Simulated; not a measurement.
# Al2C3: a trial structure relaxed

The task: take a trial cell of Al2C3 to zero force and stress.

Program: an electronic-structure code. Level of theory: DFT PBE, scalar-relativistic, plane waves, PAW. These are calculated values, not measurements.

## 1. The starting structure

Symmetry: Fm-3m, No. 225, cubic system. The conventional cell has a = 8.464 Å, b = 8.464 Å, c = 8.464 Å, α = 90.00°, β = 90.00°, γ = 90.00°. Al (site symmetry -43m) has 12 C at 3.01 Å as nearest neighbours. Al (site symmetry m-3m) is surrounded by 6 C at 2.40 Å. Around Al (site symmetry m-3m) lie 6 C at 1.83 Å. C (site symmetry 4mm) is surrounded by 2 Al at 1.83 to 2.40 Å.

As a file:

```
CELL_PARAMETERS angstrom
0.00000 4.23185 4.23185
4.23185 0.00000 4.23185
4.23185 4.23185 0.00000
ATOMIC_POSITIONS crystal
Al 0.25000 0.25000 0.25000
Al 0.75000 0.75000 0.75000
Al 0.50000 0.50000 0.50000
Al 0.00000 0.00000 0.00000
C 0.78324 0.21676 0.21676
C 0.21676 0.78324 0.78324
C 0.21676 0.78324 0.21676
C 0.78324 0.21676 0.78324
C 0.21676 0.21676 0.78324
C 0.78324 0.78324 0.21676
```

The cell is invented: random cell by space group and Wyckoff sites (Fm-3m, No. 225). Its size is a rough estimate.

## 2. A first look at the guess

input.yaml

```yaml
crystal:
  lattice:
    - [0.0, 4.23185302, 4.23185302]
    - [4.23185302, 0.0, 4.23185302]
    - [4.23185302, 4.23185302, 0.0]
  atoms:
    - { symbol: Al, position: [0.25, 0.25, 0.25] }
    - { symbol: Al, position: [0.75, 0.75, 0.75] }
    - { symbol: Al, position: [0.5, 0.5, 0.5] }
    - { symbol: Al, position: [0.0, 0.0, 0.0] }
    - { symbol: C, position: [0.78324093, 0.21675907, 0.21675907] }
    - { symbol: C, position: [0.21675907, 0.78324093, 0.78324093] }
    - { symbol: C, position: [0.21675907, 0.78324093, 0.21675907] }
    - { symbol: C, position: [0.78324093, 0.21675907, 0.78324093] }
    - { symbol: C, position: [0.21675907, 0.21675907, 0.78324093] }
    - { symbol: C, position: [0.78324093, 0.78324093, 0.21675907] }
basis:
  ecutwfc: 420
kpoints:
  mp_grid: { grid: [4, 4, 4] }
hamiltonian:
  xc: pbe
scf:
  occupations: { method: gaussian, width: 0.1 }
  lower_state_search: "off"
output:
  forces: true
  stress: true
  eigenvalues: true
```

Launch:

```
dft run input.yaml --threads 1 --pin off --max-ram 2048MiB --backend cpu --events-out ev --progress --plain --runs-dir out
```

The log of the run, shortened:

```text
Warning: RAYON_NUM_THREADS=1 ignored (pool sized by the plan → 1); use --threads N
[...]
Pseudopotentials: kind: paw
Pseudopotential: Al, paw, valence charge 3, recommended cutoff 420 eV (normal), Al.paw
Pseudopotential: C, paw, valence charge 4, recommended cutoff 420 eV (normal), C.paw
Functional definition: PBE
[...]
Crystal: 10 atoms, lattice volume = 151.573 Å³
Basis set: ecut = 420 eV, 2975 PW (Γ), exchange–correlation on 90×90×90 points (8 copies of the dense FFT grid, shifted against one another)
Bands: 28, of which v1, the nominal top of the filled ones, is band 18 counted from 1 (17 counted from 0)
Symmetry: 48 space group operations
Space group: Fm-3m (ITA 225), of the structure as read, at distance tolerance 5.3e-5 Å
[...]
Fermi energy:    4.483875 eV
[...]
--- Forces (eV/Å), atoms counted from 1 ---
  atom   1  Al     0.00000000     0.00000000     0.00000000
  atom   2  Al     0.00000000     0.00000000    -0.00000000
  atom   3  Al    -0.00000000     0.00000000     0.00000000
  atom   4  Al    -0.00000000     0.00000000    -0.00000000
  atom   5  C      3.89779230     0.00000000     0.00000000
  atom   6  C     -3.89779230    -0.00000000     0.00000000
  atom   7  C     -0.00000000     3.89779230     0.00000000
  atom   8  C      0.00000000    -3.89779230     0.00000000
[...]
--- Stress (GPa, compression-positive) ---
       -6.785236       0.000000       0.000000
        0.000000      -6.785236      -0.000000
        0.000000       0.000000      -6.785236
  P = ⅓ Tr σ = -6.7852 GPa (-67.852 kbar)
--- Band table (eV; the first three rows and the last of 8) ---
[... band rows left out ...]
[...]
```

Wall time 2.8 s (1 thread of Intel Xeon Platinum 8488C (Sapphire Rapids), shared host); peak memory 0.44 GiB.

The probe gives pressure -6.8 GPa, largest force 3.90 eV/Å, gap on this mesh none (metal). A cheap, loose relaxation comes first.

## 3. Spin check on a coarse mesh

input.yaml

```yaml
crystal:
  lattice:
    - [0.0, 4.23185302, 4.23185302]
    - [4.23185302, 0.0, 4.23185302]
    - [4.23185302, 4.23185302, 0.0]
  atoms:
    - { symbol: Al, position: [0.25, 0.25, 0.25] }
    - { symbol: Al, position: [0.75, 0.75, 0.75] }
    - { symbol: Al, position: [0.5, 0.5, 0.5] }
    - { symbol: Al, position: [0.0, 0.0, 0.0] }
    - { symbol: C, position: [0.78324093, 0.21675907, 0.21675907], spin: 1.0 }
    - { symbol: C, position: [0.21675907, 0.78324093, 0.78324093], spin: 1.0 }
    - { symbol: C, position: [0.21675907, 0.78324093, 0.21675907], spin: 1.0 }
    - { symbol: C, position: [0.78324093, 0.21675907, 0.78324093], spin: 1.0 }
    - { symbol: C, position: [0.21675907, 0.21675907, 0.78324093], spin: 1.0 }
    - { symbol: C, position: [0.78324093, 0.78324093, 0.21675907], spin: 1.0 }
basis:
  ecutwfc: 420
kpoints:
  mp_grid: { grid: [4, 4, 4] }
hamiltonian:
  xc: pbe
scf:
  occupations: { method: gaussian, width: 0.1 }
  lower_state_search: "off"
output:
  forces: true
  stress: true
  eigenvalues: true
  populations: true
magnetization:
  spin_polarized: true
```

Launch:

```
dft run input.yaml --threads 1 --pin off --max-ram 2048MiB --backend cpu --events-out ev --progress --plain --runs-dir out
```

The log of the run, shortened:

```text
[...]
SCF converged after 22 iterations
Magnetization: 0.9180 μB (18.4590 up, 17.5410 down)
Absolute magnetization: 0.9213 μB (∫|ρ↑−ρ↓|, with the PAW one-centre terms)
Spin contamination: 0.0016 ħ² per cell (⟨S²⟩ above its minimum at these occupations)
[...]
Free energy (F): -3628.708137 eV
[...]
E sigma→0 (E₀):  -3628.679081 eV
Entropy (-TS):   -0.058112 eV (-5.811 meV/atom)
Fermi energy:    4.499571 eV
[...]
--- Löwdin populations: 10 sites ---
  site symbol       q [e]    m [muB]
     0     Al      2.3658     0.0048
     1     Al      2.3658     0.0048
     2     Al      2.3400    -0.0014
     3     Al      2.2159    -0.0072
     4      C      4.4067     0.1501
     5      C      4.4067     0.1501
     6      C      4.4067     0.1501
     7      C      4.4067     0.1501
     8      C      4.4067     0.1501
     9      C      4.4067     0.1501
  spilling = 0.007572 (of n_electrons = 36.000000)
```

It took 9.3 s on 1 thread of Intel Xeon Platinum 8488C (Sapphire Rapids), shared host; peak memory 0.48 GiB.

Site by site:

| atom | moment in the atom's sphere (μB) | Löwdin electrons |
| --- | --- | --- |
| Al1 | 0.00 | 2.37 |
| Al2 | 0.00 | 2.37 |
| Al3 | 0.00 | 2.34 |
| Al4 | 0.01 | 2.22 |
| C5 | 0.08 | 4.41 |
| C6 | 0.08 | 4.41 |
| C7 | 0.08 | 4.41 |
| C8 | 0.08 | 4.41 |
| C9 | 0.08 | 4.41 |
| C10 | 0.08 | 4.41 |

The Löwdin counts miss 0.27 of the 36 electrons, which the atomic orbitals do not span, so they are no charges.

The same cell is solved with trial moments on C. The largest site moment that stays is 0.08 μB and the cell's total 0.92 μB. The workflow keeps spin only above 0.25 μB on a site, so the next run goes without spin, although a moment survived, so a magnetic state may lie a little lower.

[end of part 1 of 3]
